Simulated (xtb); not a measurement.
**GFN2-xTB run of C12H10N2NbO2 (NbCp2(NCO)2)**

Aim: a structure relaxation of C12H10N2NbO2 (NbCp2(NCO)2). 

The calculation is run with xtb 6.7.1.

## (1) The structure to begin with

The species is C12H10N2NbO2 (27 atoms), meant as a doublet with charge 0. As SMILES, `O=C=[N][Nb+2]12345678([N]=C=O)(<-[cH]9[cH]->1[cH]->2[cH-]->3[cH]->49)<-[cH]1[cH]->5[cH]->6[cH-]->7[cH]->81`. All atoms were displaced at random from a relaxed shape. The run starts from this shape.

Some bond lengths: Nb1–C2 2.365 Å, Nb1–C3 2.337 Å, C2–C3 1.361 Å, Nb1–C4 2.491 Å, C3–C4 1.507 Å, Nb1–C5 2.556 Å, C4–C5 1.466 Å, Nb1–C6 2.403 Å, C2–C6 1.382 Å, C5–C6 1.420 Å, Nb1–C12 2.522 Å, Nb1–C13 2.521 Å, C12–C13 1.349 Å, Nb1–C14 2.500 Å, C13–C14 1.601 Å, C14–C15 1.380 Å. Some angles: Nb1–C2–C3 72.0°, Nb1–C2–C6 74.7°, C3–C2–C6 109.5°, C2–Nb1–C3 33.6°, C2–Nb1–C4 57.3°, C2–Nb1–C5 55.7°, C2–Nb1–C6 33.7°, C2–Nb1–C12 78.1°, C2–Nb1–C13 105.9°, C2–Nb1–C14 131.9°.

## (2) A geometry optimisation at GFN2-xTB

The input, detailed.inp:

```
$opt
   hessian=lindh-d2
$end
```

The input, coord:

```
$coord
      0.231699320140     -0.090366703280      0.083790456366  nb
     -3.315656766485      0.185117571168      2.789197965425  c
     -1.738510240133      2.137431425042      3.349029329846  c
      0.584000961554      1.096249022157      4.626106244868  c
      0.170755652621     -1.642039721471      4.656587527258  c
     -2.158010542539     -2.074692517704      3.397444113158  c
     -5.100049556924      0.517501499229      2.122351410567  h
     -2.040280604975      4.205831154751      3.477549603581  h
      2.058969996347      1.969019032815      5.622577727644  h
      1.337189103046     -2.893473052982      5.424137587297  h
     -3.088946323313     -4.035963673408      3.192125369718  h
     -3.357287433010     -1.054788430982     -2.899293409446  c
     -1.318669787025     -2.226380833728     -3.882215555909  c
      0.619036483905     -0.023848343693     -4.623725189951  c
     -0.703620625243      2.180441591638     -4.190429886835  c
     -3.105802680345      1.730913541112     -3.060109102651  c
     -5.098235419844     -1.912572913472     -2.370510245253  h
     -0.815057774812     -4.041387187386     -4.450928633115  h
      2.252251184374     -0.356723600546     -5.773888098443  h
     -0.031520631759      4.067956736698     -4.588255030591  h
     -4.594226565145      3.085828275208     -2.544837480250  h
      3.354188282166      2.247281204666     -0.063589284094  n
      5.070418651290      3.691107552925     -0.015382370654  c
      6.906589937544      5.226906871670      0.169565125163  o
      2.978586317635     -2.853316372834      0.000793684972  n
      4.810430131064     -4.179582858880      0.008881712786  c
      6.339672100156     -5.553413751483      0.072622174969  o
$end
```

The run is started by

```console
$ xtb coord -u 1 --input detailed.inp -o tight > out.txt
```

Standard output:

```text
* xtb version 6.7.1
[...]
          :  # basis functions                  84          :
[...]
          :  # electrons                        85          :
[...]
          :  Hamiltonian                  GFN2-xTB          :
[...]
          :  net charge                          0          :
          :  unpaired electrons                  1          :
[...]
   *** convergence criteria satisfied after 32 iterations ***
[...]
   *** GEOMETRY OPTIMIZATION CONVERGED AFTER 20 ITERATIONS ***
[...]
   *** convergence criteria satisfied after 3 iterations ***
[...]
         ::                     SUMMARY                     ::
         :::::::::::::::::::::::::::::::::::::::::::::::::::::
         :: total energy             -46.621141944361 Eh    ::
         :: gradient norm              0.000591628406 Eh/a0 ::
         :: HOMO-LUMO gap              0.719523345144 eV    ::
         ::.................................................::
         :: SCC energy               -47.357757683667 Eh    ::
         :: -> isotropic ES            0.069352891959 Eh    ::
         :: -> anisotropic ES          0.010564002670 Eh    ::
         :: -> anisotropic XC          0.021987250976 Eh    ::
         :: -> dispersion             -0.028921815404 Eh    ::
         :: repulsion energy           0.736615739306 Eh    ::
         :: add. restraining           0.000000000000 Eh    ::
         :: total charge              -0.000000000017 e     ::
         :::::::::::::::::::::::::::::::::::::::::::::::::::::
[...]
        43        1.0000           -0.3196376              -8.6978 (HOMO)
        44        0.0000           -0.2931956              -7.9783 (LUMO)
[...]
     #   Z          covCN         q      C6AA      α(0)
     1  41 nb       8.785     0.410   172.455    20.384
     2   6 c        3.790    -0.057    21.603     6.619
     3   6 c        3.759    -0.054    21.596     6.625
     4   6 c        3.657    -0.038    21.550     6.663
     5   6 c        3.634    -0.036    21.613     6.691
     6   6 c        3.742    -0.055    21.632     6.636
     7   1 h        0.925     0.052     2.299     2.371
     8   1 h        0.925     0.064     2.158     2.297
     9   1 h        0.925     0.071     2.077     2.254
    10   1 h        0.925     0.070     2.086     2.259
    11   1 h        0.925     0.060     2.196     2.318
    12   6 c        3.713    -0.052    21.634     6.646
    13   6 c        3.748    -0.045    21.446     6.605
    14   6 c        3.772    -0.044    21.392     6.591
[...]
molecular dipole:
                 x           y           z       tot (Debye)
 q only:       -2.679       0.127      -0.085
   full:       -3.442       0.166      -0.074       8.760
molecular quadrupole (traceless):
[...]
          | TOTAL ENERGY              -46.621141944361 Eh   |
          | GRADIENT NORM               0.000591628406 Eh/α |
          | HOMO-LUMO GAP               0.719523345144 eV   |
           -------------------------------------------------
[...]
```

Standard error:

```text
normal termination of xtb
```

Wall time 4.4 s (1 thread of Intel Xeon at 2.50GHz (Skylake/Cascade Lake), shared host).

Step by step:

| step | energy from the first frame kept (eV) |
| --- | --- |
| 0 | 0.0000 |
| 1 | -1.7766 |
| 2 | -2.0982 |
| 3 | -2.0430 |
| 4 | -2.0985 |
| 5 | -2.1382 |
| 6 | -2.0513 |
| 7 | -2.1565 |
| 8 | -2.1585 |
| 9 | -2.1594 |
| 10 | -2.1605 |
| 11 | -2.1607 |
| 12 | -2.1610 |
| 13 | -2.1612 |
| 14 | -2.1613 |
| 15 | -2.1613 |
| 16 | -2.1614 |
| 17 | -2.1614 |
| 18 | -2.1615 |
| 19 | -2.1615 |

After the run. Some bond lengths: Nb1–C2 2.395 Å, Nb1–C3 2.439 Å, C2–C3 1.417 Å, C3–C4 1.418 Å, C4–C5 1.408 Å, Nb1–C6 2.468 Å, C2–C6 1.417 Å, C5–C6 1.414 Å, Nb1–C12 2.515 Å, Nb1–C13 2.458 Å, C12–C13 1.407 Å, Nb1–C14 2.430 Å, C13–C14 1.423 Å, Nb1–C15 2.492 Å, C14–C15 1.422 Å, Nb1–C16 2.535 Å. Some angles: Nb1–C2–C3 74.7°, Nb1–C2–C6 75.9°, C3–C2–C6 108.2°, C2–Nb1–C3 34.1°, C2–Nb1–C6 33.8°, C2–Nb1–C12 76.5°, C2–Nb1–C13 106.7°, C2–Nb1–C14 129.6°, C2–Nb1–C15 107.8°, C2–Nb1–C16 77.4°.

## (3) Summary of results

At GFN2-xTB:

```
                      quantity          value
       total energy at the end   -46.62114 Eh
                 dipole moment         8.76 D
   HOMO energy (partly filled)       -8.70 eV
                   LUMO energy       -7.98 eV
             dispersion energy  -75.93 kJ/mol
mean polarisability (D4 model)    153.3 bohr³
```

What this shows: At the final geometry: Some bond lengths: Nb1–C2 2.395 Å, Nb1–C3 2.439 Å, C2–C3 1.417 Å, C3–C4 1.418 Å, C4–C5 1.408 Å, Nb1–C6 2.468 Å, C2–C6 1.417 Å, C5–C6 1.414 Å, Nb1–C12 2.515 Å, Nb1–C13 2.458 Å, C12–C13 1.407 Å, Nb1–C14 2.430 Å, C13–C14 1.423 Å, Nb1–C15 2.492 Å, C14–C15 1.422 Å, Nb1–C16 2.535 Å. Some angles: Nb1–C2–C3 74.7°, Nb1–C2–C6 75.9°, C3–C2–C6 108.2°, C2–Nb1–C3 34.1°, C2–Nb1–C6 33.8°, C2–Nb1–C12 76.5°, C2–Nb1–C13 106.7°, C2–Nb1–C14 129.6°, C2–Nb1–C15 107.8°, C2–Nb1–C16 77.4°. The optimisation took 20 steps and changed the energy by -2.161 eV.
